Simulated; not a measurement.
# A Si vacancy in beta-Si3N4, 41 atoms, charge −4, part 4 of 4

unnamed code, PAW. The steps go on from the part before.

## 5. Single point with HSE06

File in.yaml:

```yaml
crystal:
  lattice:
    - [7.624715, 0.000000, 0.000000]
    - [-3.812357, 6.603197, 0.000000]
    - [0.000000, 0.000000, 8.731299]
  atoms:
    - { symbol: Si, position: [0.173912, 0.768908, 0.084270] }
    - { symbol: Si, position: [0.173673, 0.781518, 0.411822] }
    - { symbol: Si, position: [0.176012, 0.778809, 0.747781] }
    - { symbol: Si, position: [0.236896, 0.409536, 0.087296] }
    - { symbol: Si, position: [0.227092, 0.408085, 0.743906] }
    - { symbol: Si, position: [0.589956, 0.827105, 0.088456] }
    - { symbol: Si, position: [0.477888, 0.649693, 0.476905] }
    - { symbol: Si, position: [0.593076, 0.819713, 0.756999] }
    - { symbol: Si, position: [0.827254, 0.216709, 0.255832] }
    - { symbol: Si, position: [0.813347, 0.193346, 0.569335] }
    - { symbol: Si, position: [0.828841, 0.225984, 0.917143] }
    - { symbol: Si, position: [0.757343, 0.586766, 0.248822] }
    - { symbol: Si, position: [0.772447, 0.581025, 0.587873] }
    - { symbol: Si, position: [0.768451, 0.590788, 0.919838] }
    - { symbol: Si, position: [0.414552, 0.186763, 0.243848] }
    - { symbol: Si, position: [0.411443, 0.197569, 0.576972] }
    - { symbol: Si, position: [0.404636, 0.181762, 0.915280] }
    - { symbol: N, position: [0.329179, 0.667363, 0.073621] }
    - { symbol: N, position: [0.304953, 0.671032, 0.393678] }
    - { symbol: N, position: [0.326662, 0.668430, 0.752814] }
    - { symbol: N, position: [0.676468, 0.333642, 0.245268] }
    - { symbol: N, position: [0.671476, 0.322245, 0.589215] }
    - { symbol: N, position: [0.668835, 0.330607, 0.916312] }
    - { symbol: N, position: [0.328960, 0.030131, 0.076986] }
    - { symbol: N, position: [0.319230, 0.047907, 0.415644] }
    - { symbol: N, position: [0.321212, 0.042803, 0.744212] }
    - { symbol: N, position: [0.975676, 0.303163, 0.080544] }
    - { symbol: N, position: [0.956822, 0.271413, 0.417617] }
    - { symbol: N, position: [0.964509, 0.279650, 0.744439] }
    - { symbol: N, position: [0.699114, 0.670689, 0.079999] }
    - { symbol: N, position: [0.695410, 0.650602, 0.423145] }
    - { symbol: N, position: [0.705657, 0.667538, 0.754483] }
    - { symbol: N, position: [0.661228, 0.973643, 0.234830] }
    - { symbol: N, position: [0.643258, 0.934012, 0.589259] }
    - { symbol: N, position: [0.667708, 0.965178, 0.916803] }
    - { symbol: N, position: [0.022112, 0.717094, 0.246224] }
    - { symbol: N, position: [0.031366, 0.712404, 0.584000] }
    - { symbol: N, position: [0.030406, 0.703539, 0.914932] }
    - { symbol: N, position: [0.340725, 0.355183, 0.229934] }
    - { symbol: N, position: [0.359520, 0.397502, 0.588165] }
    - { symbol: N, position: [0.300157, 0.336655, 0.910815] }
  symmetry: { detect: false }
kpoints:
  mp_grid: { grid: [1, 1, 1], shift: [0.25, 0.25, 0.25] }
hamiltonian:
  xc: hse06
total_charge: -4
scf:
  occupations: { method: fermi_dirac, width: 0.01 }
output:
  forces: true
  eigenvalues: true
  populations: true
  charged_corrections: { epsilon: 8 }
  eigenstates: { kpoints: [[0.25, 0.25, 0.25]], e_range: [-6.0, 6.0], localisation: true }
```

On the command line:

```
dft run in.yaml --threads 4 --pin off --max-ram 42750MiB --runs-dir r --events-out ev --progress --plain --backend cuda --devices 0, --max-vram 37GiB
```

Standard output:

```text
Pseudopotentials: kind: paw
Functional definition: HSE06
  parameter a = 0.25
  parameter omega = 0.11/bohr
  exchange = pbe_x - a*pbe_x_sr(omega) + a*exact_x_sr(omega)
  correlation = pbe_c
Crystal: 41 atoms, lattice volume = 439.599 Å³
Basis set: ecut = 420 eV, 8663 PW (Γ), exchange–correlation on 108×108×120 points (8 copies of the dense FFT grid, shifted against one another)
Bands: 137, of which v1, the nominal top of the filled ones, is band 96 counted from 1 (95 counted from 0)
Symmetry: 1 space group operations
k-points: 1
Non-local potential: Si, projectors of the file, l = 0: 2, l = 1: 2, l = 2: 2
Non-local potential: N, projectors of the file, l = 0: 2, l = 1: 2, l = 2: 1
PAW form: soft (Blöchl's): semilocal exchange-correlation on the pseudo side does not see the compensation charge
PAW frozen core: Si, regenerated for the run's functional, and the local potential with it (the file was generated under x = pbe(κ = 0.804, μ = 0.2195149727645171), c = pbe(β = 0.06672455060314922))
PAW frozen core: N, regenerated for the run's functional, and the local potential with it (the file was generated under x = pbe(κ = 0.804, μ = 0.2195149727645171), c = pbe(β = 0.06672455060314922))
PAW one-centre angular grid: Si, 110 points (default); XC on 64 Gauss nodes
PAW one-centre angular grid: N, 110 points (default); XC on 64 Gauss nodes
Initial density: superposition of atomic densities (neutral atoms scaled as one to the charged cell's electrons: chi_scale 0, normalization atom), corrected by the library's trained network
Initial wavefunctions: pseudopotential atomic-orbital guess
Functional: x = pbe(κ = 0.804, μ = 0.2195149727645171), c = pbe(β = 0.06672455060314922), warm-up for x = pbe(κ = 0.804, μ = 0.2195149727645171) + 0.25 (exact − pbe) at short range (hse, ω = 0.20786987370883472 Å⁻¹), c = pbe(β = 0.06672455060314922); HSE06 as pw.x's `hse` composes it (authors' and Libxc's form: `xc: wpbeh`)
SCF iter   1: F=—  HF=-20025.462857 eV  |F-HF|=—  |Δ(HF+E_count)|=         —  Δρ=2.76e-2  dr2=5.75e0  ethr=1.77e-3  ⟨swp⟩=13.0  Hψ=772  notcnv=0
preconditioner: auto → none  [insulator: Δε(μ)=3.634 eV  Ē_g=13.886 eV  σ=0.010 eV  W_gap=1.00  n_scr=96 (ndim 8)  ℏωp=24.5 eV  f_vac=0.037  D(μ)=0.00/eV (n_scr^D=0)]
SCF iter   2: F=—  HF=-20024.527057 eV  |F-HF|=—  |Δ(HF+E_count)|=   9.36e-1  Δρ=2.10e-2  dr2=3.31e0  ethr=1.77e-3  ⟨swp⟩=7.0  Hψ=487  notcnv=0
iter 3 solved again at ethr=6.36e-5 eV; its pass at ethr=1.73e-3 eV (dr2=1.22e-1 eV) is discarded
SCF iter   3: F=—  HF=-20023.797580 eV  |F-HF|=—  |Δ(HF+E_count)|=   7.29e-1  Δρ=4.89e-3  dr2=1.22e-1  ethr=6.36e-5  ⟨swp⟩=3.0  Hψ=686  notcnv=0
SCF iter   4: F=—  HF=-20023.768808 eV  |F-HF|=—  |Δ(HF+E_count)|=   2.88e-2  Δρ=2.55e-3  dr2=1.51e-2  ethr=6.33e-5  ⟨swp⟩=6.0  Hψ=380  notcnv=0
SCF iter   5: F=—  HF=-20023.767869 eV  |F-HF|=—  |Δ(HF+E_count)|=   9.40e-4  Δρ=7.45e-4  dr2=1.89e-3  ethr=7.86e-6  ⟨swp⟩=8.0  Hψ=387  notcnv=0  defer=1
SCF iter   6: F=-20023.767744 eV  HF=-20023.767770 eV  |F-HF|=2.59e-5  |Δ(HF+E_count)|=   9.89e-5  Δρ=2.72e-4  dr2=1.97e-4  ethr=9.85e-7  ⟨swp⟩=6.0  Hψ=361  notcnv=0
SCF 1 stopped early in 6 iterations: F = -20023.767744 eV  dr2 = 1.97e-4
Initial density: handed on by an earlier stage of this run
Initial wavefunctions: those handed on with the density
Functional: x = pbe(κ = 0.804, μ = 0.2195149727645171) + 0.25 (exact − pbe) at short range (hse, ω = 0.20786987370883472 Å⁻¹), c = pbe(β = 0.06672455060314922); HSE06 as pw.x's `hse` composes it (authors' and Libxc's form: `xc: wpbeh`)
Exchange kernel: α = 0.2500, screened, ω = 0.2079 Å⁻¹, Wigner–Seitz truncation, v(0) = 745.9571 eV·Å³, q-mesh 1×1×1, nearest image of the exchange supercell L = 7.62 Å, pair-density grid 36×36×45, without the augmentation charges, whose exchange is taken in its separable form (sized by the pseudopotential files, 45×45×60 at the most)
Frozen-core exchange: fock
SCF iter   1: F=—  HF=-20032.812018 eV  |F-HF|=—  |Δ(HF+E_count)|=         —  Δρ=6.92e-3  dr2=1.48e-1  ethr=1.03e-6  ⟨swp⟩=11.0  Hψ=799  notcnv=0
preconditioner: auto → none  [insulator: Δε(μ)=4.302 eV  Ē_g=16.108 eV  σ=0.010 eV  W_gap=1.00  n_scr=96 (ndim 8)  ℏωp=24.5 eV  f_vac=0.031  D(μ)=0.00/eV (n_scr^D=0)]
SCF iter   2: F=—  HF=-20032.759634 eV  |F-HF|=—  |Δ(HF+E_count)|=   5.24e-2  Δρ=3.37e-3  dr2=2.72e-2  ethr=1.03e-6  ⟨swp⟩=6.0  Hψ=589  notcnv=0
SCF iter   3: F=—  HF=-20032.821678 eV  |F-HF|=—  |Δ(HF+E_count)|=   6.20e-2  Δρ=1.43e-3  dr2=1.11e-2  ethr=1.03e-6  ⟨swp⟩=6.0  Hψ=556  notcnv=0
SCF iter   4: F=—  HF=-20032.818571 eV  |F-HF|=—  |Δ(HF+E_count)|=   3.11e-3  Δρ=3.97e-4  dr2=1.41e-3  ethr=1.03e-6  ⟨swp⟩=5.0  Hψ=478  notcnv=0
SCF iter   5: F=—  HF=-20032.818251 eV  |F-HF|=—  |Δ(HF+E_count)|=   3.20e-4  Δρ=1.05e-4  dr2=1.42e-4  ethr=5.81e-7  ⟨swp⟩=5.0  Hψ=279  notcnv=0
SCF iter   6: F=—  HF=-20032.819117 eV  |F-HF|=—  |Δ(HF+E_count)|=   8.66e-4  Δρ=1.63e-4  dr2=1.28e-4  ethr=1.83e-8  ⟨swp⟩=5.0  Hψ=486  notcnv=0
SCF iter   7: F=-20032.819079 eV  HF=-20032.819080 eV  |F-HF|=1.28e-6  |Δ(HF+E_count)|=   3.69e-5  Δρ=1.29e-5  dr2=4.52e-6  ethr=1.83e-8  ⟨swp⟩=4.0  Hψ=330  notcnv=0
SCF 2 stopped early in 7 iterations: F = -20032.819079 eV  dr2 = 4.52e-6
  Residual-converged pass: ⟨swp⟩=4.0  Hψ=396  notcnv=0  max |occ|·‖R‖ = 4.5e-6 eV (tolerance 6.7e-6 eV)  dr2=4.52e-6  dr2_onsite=6.59e-8  max |Δocc| = 0.0e0
[... from here the SCF cycle lines were not kept, up to the last twenty ...]
hybrid outer 1: dexx = +7.301e-2 eV, tail = 4.04e-5 eV
SCF iter   1: F=—  HF=-20032.818214 eV  |F-HF|=—  |Δ(HF+E_count)|=         —  Δρ=2.26e-5  dr2=1.73e-6  ethr=1.05e-7  ⟨swp⟩=7.0  Hψ=371  notcnv=0
preconditioner: auto → none  [insulator: Δε(μ)=4.167 eV  Ē_g=16.104 eV  σ=0.010 eV  W_gap=1.00  n_scr=96 (ndim 8)  ℏωp=24.5 eV  f_vac=0.033  D(μ)=0.00/eV (n_scr^D=0)]
SCF iter   2: F=—  HF=-20032.818214 eV  |F-HF|=—  |Δ(HF+E_count)|=   5.41e-8  Δρ=9.10e-6  dr2=1.41e-7  ethr=6.85e-10  ⟨swp⟩=3.0  Hψ=309  notcnv=0
SCF iter   3: F=—  HF=-20032.818215 eV  |F-HF|=—  |Δ(HF+E_count)|=   3.90e-7  Δρ=3.96e-6  dr2=7.15e-8  ethr=5.01e-11  ⟨swp⟩=8.0  Hψ=443  notcnv=0
SCF iter   4: F=-20032.818215 eV  HF=-20032.818215 eV  |F-HF|=9.44e-9  |Δ(HF+E_count)|=   1.00e-8  Δρ=1.32e-6  dr2=1.08e-8  ethr=3.57e-11  ⟨swp⟩=3.0  Hψ=283  notcnv=0
SCF 3 converged in 4 iterations: F = -20032.818215 eV  dr2 = 1.08e-8
  Residual-converged pass: ⟨swp⟩=3.0  Hψ=321  notcnv=0  max |occ|·‖R‖ = 1.4e-6 eV (tolerance 2.0e-6 eV)  dr2=1.14e-8  dr2_onsite=4.95e-10  max |Δocc| = 0.0e0
hybrid outer 2: dexx = +4.037e-7 eV, tail = 2.60e-8 eV, Δε = 8.51e-4 eV (about 2.48e-5 eV left of the loop's levels), ΔF = 2.14e-3 eV/Å (tail 3.80e-4)
NSCF: frozen V_eff on 1 k-points
hybrid SCF converged: 2 outer / 11 inner (+6 warm-up), last move |dexx| = 4.04e-7 eV, tail = 2.60e-8 eV
Stability not checked: this state was not tested for a lower state beside it, because the functional holds exact exchange (a hybrid, or Hartree-Fock), whose exchange loop this test does not read (fock_operator; see scf.lower_state_search)
Free energy (F): -20032.818215 eV
Harris-Foulkes:  -20032.818215 eV  (|F-HF|=9.44e-9)
Internal energy: -20032.818215 eV  (E = F + TS)
E sigma→0 (E₀):  -20032.818215 eV
Fermi energy:    9.777254 eV
--- Per-component energies (eV) ---
  E_band       = -155.787818
  E_kinetic    = 4077.273710
  E_local      = -6657.307016  (includes V_loc(G=0)·N_el)
  E_nonlocal   = 1491.473455
  E_hartree    = 2241.134703
  E_xc         = -1992.351578
  E_vxc        = -2197.944737  (∫ρ·V_xc dr)
  E_exx        = -448.328697  (= α·E_x^exact, valence–valence)
  E_paw        = -11821.396138  (= ΣΔE_a)
  E_vpaw       = -454.896967  (= ΣTr[D̂ρ^β])
  E_aug_tail   = 0.002495  (compensation charges beyond the density's cutoff)
  E_ewald      = -6921.782649
  E_core_change = -1.536498  (= ΣΔE_core)
  E_smearing   = -0.000000  (= −TS)
  E_closure    = -0.000002  (closes the sum)
  E_deformation_potential = -62.858841  (in the stress; not in F)
  Σ components = -20032.818215   (vs F -20032.818215, Δ=3.64e-12)
--- Forces (eV/Å), atoms counted from 1 ---
  atom   1  Si     0.02409357     0.06655110    -0.00459191
  atom   2  Si     0.19763346    -0.07355934    -0.05405332
  atom   3  Si    -0.00497702     0.00869612    -0.03369347
  atom   4  Si     0.09109309    -0.01022614     0.14341747
  atom   5  Si     0.05046050     0.07048307    -0.00804319
  atom   6  Si    -0.02992550     0.12313489     0.16278996
  atom   7  Si    -0.22241091     0.01964663    -0.29048573
  atom   8  Si    -0.01466782     0.10116971    -0.07351154
  atom   9  Si    -0.01572888    -0.15812641     0.08093974
  atom  10  Si     0.06243030     0.03941922    -0.14518983
  atom  11  Si    -0.00844220    -0.06837406     0.02695291
  atom  12  Si     0.05624584     0.01134369     0.01852414
  atom  13  Si     0.05579245     0.04242840    -0.06986035
  atom  14  Si     0.00385742     0.05497360     0.00365998
  atom  15  Si    -0.17762272     0.15511327    -0.01174577
  atom  16  Si     0.03227757     0.01648968    -0.03532934
  atom  17  Si    -0.04175076    -0.00721341    -0.00325095
  atom  18  N     -0.04504291     0.03103782     0.01440233
  atom  19  N      0.08136732     0.19647993     0.37854185
  atom  20  N     -0.02948853     0.00837678    -0.01531674
  atom  21  N     -0.07084463     0.03895639     0.01291560
  atom  22  N     -0.10950857     0.04236391    -0.02712097
  atom  23  N     -0.03465219     0.05114336    -0.01339942
  atom  24  N     -0.02100472     0.05249275    -0.03207007
  atom  25  N      0.03217603     0.05582910     0.02127953
  atom  26  N      0.00718224     0.02002915     0.05505315
  atom  27  N     -0.00426618    -0.05589456    -0.08634998
  atom  28  N     -0.41327711    -0.24351383     0.03598800
  atom  29  N      0.03472607     0.00874345     0.06038155
  atom  30  N      0.11174482    -0.07097666    -0.01881355
  atom  31  N     -0.06044613    -0.16396063     0.09714699
  atom  32  N      0.04620462    -0.04671386     0.03755117
  atom  33  N      0.14465791     0.09676596    -0.33411585
  atom  34  N      0.07285252    -0.12671563     0.31143898
  atom  35  N      0.03896342    -0.03376970    -0.06904478
  atom  36  N      0.08157249     0.00005202    -0.02777569
  atom  37  N      0.01624837    -0.01285575     0.06451345
  atom  38  N      0.01824574     0.02124584    -0.00487515
  atom  39  N      0.05200650    -0.19900609    -0.31699104
  atom  40  N     -0.00230756    -0.01320517     0.18682443
  atom  41  N     -0.00540313    -0.04890466    -0.03674920
  max |Σ_I F_I| component: 6.48e-5 eV/Å
--- Charged-cell corrections in eV (Makov–Payne, q = -4.000 e, ε = 8.000) ---
  F (periodic)     = -20032.818215  (uncorrected; the corrections below are reported, never added to it)
  E_corr1          = +5.336599  (monopole, q²α_M/2εL)
  F Makov-Payne    = -20027.481615  (F + E_corr1; no measured alignment; for a localised charge, not one spread in a band: unchecked)
--- Band table (eV) ---
  k-point 0: bands = ["-12.8407", "-12.3835", "-12.0267", "-11.9019", "-11.5837", "-11.1464", "-10.8545", "-10.7700", "-10.5717", "-10.4826", "-10.1770", "-10.1088", "-9.8707", "-9.8170", "-9.5928", "-9.5395", "-9.4841", "-9.2920", "-9.1715", "-8.9010", "-8.2197", "-8.1453", "-7.8054", "-7.3825", "-3.7014", "-3.2418", "-2.9505", "-2.8579", "-2.6290", "-2.4777", "-2.2284", "-2.0433", "-1.7814", "-1.5645", "-1.1844", "-0.8868", "-0.6782", "-0.5875", "-0.3900", "-0.3179", "-0.1227", "0.0479", "0.3078", "0.3737", "0.4759", "0.6330", "0.8244", "0.9761", "1.1273", "1.2440", "1.3238", "1.4329", "1.4951", "1.5895", "1.6987", "1.7202", "1.8770", "2.0036", "2.0761", "2.2681", "2.4058", "2.5695", "2.7199", "2.7660", "2.9310", "3.0624", "3.2515", "3.3387", "3.4090", "3.6026", "3.7132", "3.7694", "3.9045", "4.0684", "4.1912", "4.3597", "4.6051", "4.6462", "4.6822", "4.7890", "4.9544", "5.1111", "5.1621", "5.3393", "5.4884", "5.5486", "5.8031", "6.0236", "6.1865", "6.2707", "6.3647", "6.5409", "6.8525", "6.9973", "7.2008", "7.6941", "11.8604", "12.7908", "13.0178", "13.1559", "13.2803", "13.4830", "13.6543", "13.7934", "13.9067", "13.9760", "14.0727", "14.1926", "14.3732", "14.4453", "14.5240", "14.7629", "14.8498", "15.0225", "15.0839", "15.2504", "15.2801", "15.4134", "15.5676", "15.6404", "15.8040", "16.1126", "16.1395", "16.2538", "16.3347", "16.4392", "16.5440", "16.6342", "16.7386", "16.8768", "17.0168", "17.1990", "17.3044", "17.4216", "17.5096", "17.5754", "17.7089"]
--- Löwdin populations: 41 sites ---
  site symbol       q [e]
     0     Si      2.5624
     1     Si      2.5754
     2     Si      2.5615
     3     Si      2.5806
     4     Si      2.5758
     5     Si      2.5899
     6     Si      2.5982
     7     Si      2.6016
     8     Si      2.6186
     9     Si      2.6294
    10     Si      2.5772
    11     Si      2.5561
    12     Si      2.5631
    13     Si      2.5734
    14     Si      2.5840
    15     Si      2.5752
    16     Si      2.5687
    17      N      6.0461
    18      N      6.0509
    19      N      6.0391
    20      N      6.0607
    21      N      6.0514
    22      N      6.0366
    23      N      6.0328
    24      N      6.0259
    25      N      6.0270
    26      N      6.0426
    27      N      6.0712
    28      N      6.0301
    29      N      6.0352
    30      N      6.0155
    31      N      6.0392
    32      N      6.1197
    33      N      6.0341
    34      N      6.0559
    35      N      6.0287
    36      N      6.0300
    37      N      6.0386
    38      N      6.0927
    39      N      5.9949
    40      N      6.0551
  spilling = 0.015911 (of n_electrons = 192.000000)
```

Run time: 7.3 s. Hardware: 1 × NVIDIA H100 80GB HBM3 with 4 threads of AMD EPYC 7R13, shared host; peak host memory 1.7 GiB.

At the single k point (¼, ¼, ¼) the filled levels end at 7.694 eV and the empty ones begin at 11.860 eV, a spacing of 4.17 eV. This point lies off Γ, so the spacing can exceed the gap by much.

The states next to the gap (eigenstates.tsv), from the top filled level:

```
level (eV)  spin  filling  atoms sharing it  main element  its share  largest atom
     -0.49  both     2.00               5.9             N       0.88    N28 (0.35)
      0.00  both     2.00               5.1             N       0.88    N28 (0.30)
      4.17  both     0.00               9.4            Si       0.54    Si7 (0.27)
```

## 6. Outcome

What follows sums up all 4 parts.

| level | time | top filled to lowest empty (eV) |
| --- | --- | --- |
| PBEsol, relaxation | 21 s (GPU) | 4.04 |
| HSE06 | 21 s (GPU) | 5.54 |
| HSE06, at the band's top | 7.3 s (GPU) | 4.17 |

```
                   quantity                             value
                 relaxation  5 recorded steps, 3.37 eV gained
              largest shift     0.22 Å (N40 and others alike)
barrier forwards, backwards                     2.72, 2.79 eV
                       jump                      Si by 2.93 Å
            band iterations                                28
    top less start by HSE06                           2.95 eV
```

**Reading.** Relaxation gains 3.37 eV, with shifts up to 0.22 Å (N40 and others alike). Part of this undoes the random shake of the start. The PBEsol barrier is 2.72 eV forwards and 2.79 eV back, about 105 times kT at 300 K, without charge corrections. The cell's size and k points aren't converged for it. The top is a first-order saddle. On the same two geometries HSE06 gives 2.95 eV. At the same k points, PBEsol gives a spacing 1.50 eV smaller than the 5.54 eV of HSE06. In a defect cell this spacing can involve defect levels, so it need not be the gap.
